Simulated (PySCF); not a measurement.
# GaAlSiH4S (SMILES [AlH]1[SiH2][GaH][S]1) at r2SCAN/cc-pVDZ

Aim: the vertical ionisation energy of GaAlSiH4S at r2SCAN/cc-pVDZ, from 2 runs. Input form: a Python script.

Program for the calculation: PySCF 2.14.0.

### 1 Starting point

The species is GaAlSiH4S (8 atoms), meant as a singlet with charge 0. SMILES: `[AlH]1[SiH2][GaH][S]1`. The shape is that of a PBE0-D4/def2-TZVP optimisation.

Bond lengths: Al1–Si2 2.440 Å, Si2–Ga3 2.413 Å, Al1–S4 2.193 Å, Ga3–S4 2.250 Å, Al1–H5 1.584 Å, Si2–H6 1.491 Å, Si2–H7 1.492 Å, Ga3–H8 1.565 Å. Some angles: Al1–Si2–Ga3 77.4°, Si2–Al1–S4 98.5°, Si2–Ga3–S4 97.8°, Al1–S4–Ga3 86.1°, Al1–Si2–H6 121.0°, Al1–Si2–H7 117.3°, Ga3–Si2–H6 116.6°, Ga3–Si2–H7 113.3°, Si2–Al1–H5 139.1°, S4–Al1–H5 122.4°.

### 2 The energy at r2SCAN/cc-pVDZ

run.py

```python
# [AlH]1[SiH2][GaH][S]1
from pyscf import gto, dft

mol = gto.M(
    atom='''
Al    -0.913872     1.987992    -2.246695
Si     1.744595     0.883825     1.354934
Ga    -0.873242    -2.819660     0.877400
S     -3.005609    -1.573575    -2.582878
H     -1.408980     4.314812    -4.063856
H      1.532379     2.274663     3.795137
H      4.474305     0.395142     0.848109
H     -1.549386    -5.463198     2.017850
''',
    basis='cc-pvdz',
    max_memory=1860,
    verbose=3,
    spin=0,
    charge=0,
    unit='bohr',
)

myscf = dft.RKS(mol, xc='r2scan')
myscf.grids.level = 5
myscf.conv_tol = 1e-10
myscf.kernel()
if not myscf.converged:
    myscf = myscf.newton().run(myscf.mo_coeff, myscf.mo_occ)

e_final = myscf.e_tot
print(f'total energy: {e_final:.8f} hartree')
```

Started as:

```
$ OMP_NUM_THREADS=1 python run.py
```

The log of the run:

```text
converged SCF energy = -2857.31013162992
total energy: -2857.31013163 hartree
```

Run time: 50 s. Hardware: 1 thread of Arm Neoverse V2, shared host; peak memory 0.55 GiB.

### 3 The doublet cation, same level

mol.xyz

```xyz
8
AlGaH4SSi
Al    -0.483600     1.052000    -1.188900
Si     0.923200     0.467700     0.717000
Ga    -0.462100    -1.492100     0.464300
S     -1.590500    -0.832700    -1.366800
H     -0.745600     2.283300    -2.150500
H      0.810900     1.203700     2.008300
H      2.367700     0.209100     0.448800
H     -0.819900    -2.891000     1.067800
```

job.py

```python
from pyscf import gto, dft

system = gto.M(
    atom='mol.xyz',
    spin=1,
    verbose=4,
    max_memory=1860,
    basis='cc-pvdz',
    charge=1,
)

mf = dft.UKS(system, xc='r2scan')
mf.conv_tol = 1e-10
mf.grids.level = 5
mf.kernel()
if not mf.converged:
    mf = mf.newton().run(mf.mo_coeff, mf.mo_occ)

e_tot = mf.e_tot
print('Final energy', e_tot)
```

Started as:

```
$ OMP_NUM_THREADS=1 python job.py
```

The log of the run:

```text
PySCF version 2.14.0

[... 125 lines left out ...]
converged SCF energy = -2856.99132704666  <S^2> = 0.76322474  2S+1 = 2.0131813
Final energy -2856.991327046659
```

Wall time 2.2 min (1 thread of Arm Neoverse V2, shared host); peak memory 0.58 GiB.

### 4 Results

Level: r2SCAN/cc-pVDZ.

| quantity | value |
| --- | --- |
| singlet GaAlSiH4S: total energy | -2857.31013 Eh |
| singlet GaAlSiH4S: dipole moment | 1.47 D |
| singlet GaAlSiH4S: HOMO energy | -6.22 eV |
| singlet GaAlSiH4S: LUMO energy | -2.57 eV |
| singlet GaAlSiH4S: HOMO–LUMO gap | 3.65 eV |
| doublet cation: total energy | -2856.99133 Eh |
| doublet cation: HOMO energy (highest over α and β) | -11.65 eV |
| doublet cation: LUMO energy (lowest over α and β) | -11.06 eV |
| doublet cation: ⟨S²⟩ | 0.763 |
| vertical ionisation energy (to the doublet cation) | 8.675 eV |

The vertical ionisation energy comes to 8.68 eV (837 kJ/mol). The negative HOMO energy of the first species, 6.22 eV, lies 2.46 eV below that difference. Mulliken charges (doublet cation) run from -0.17 on S4 to +0.51 on Al1.
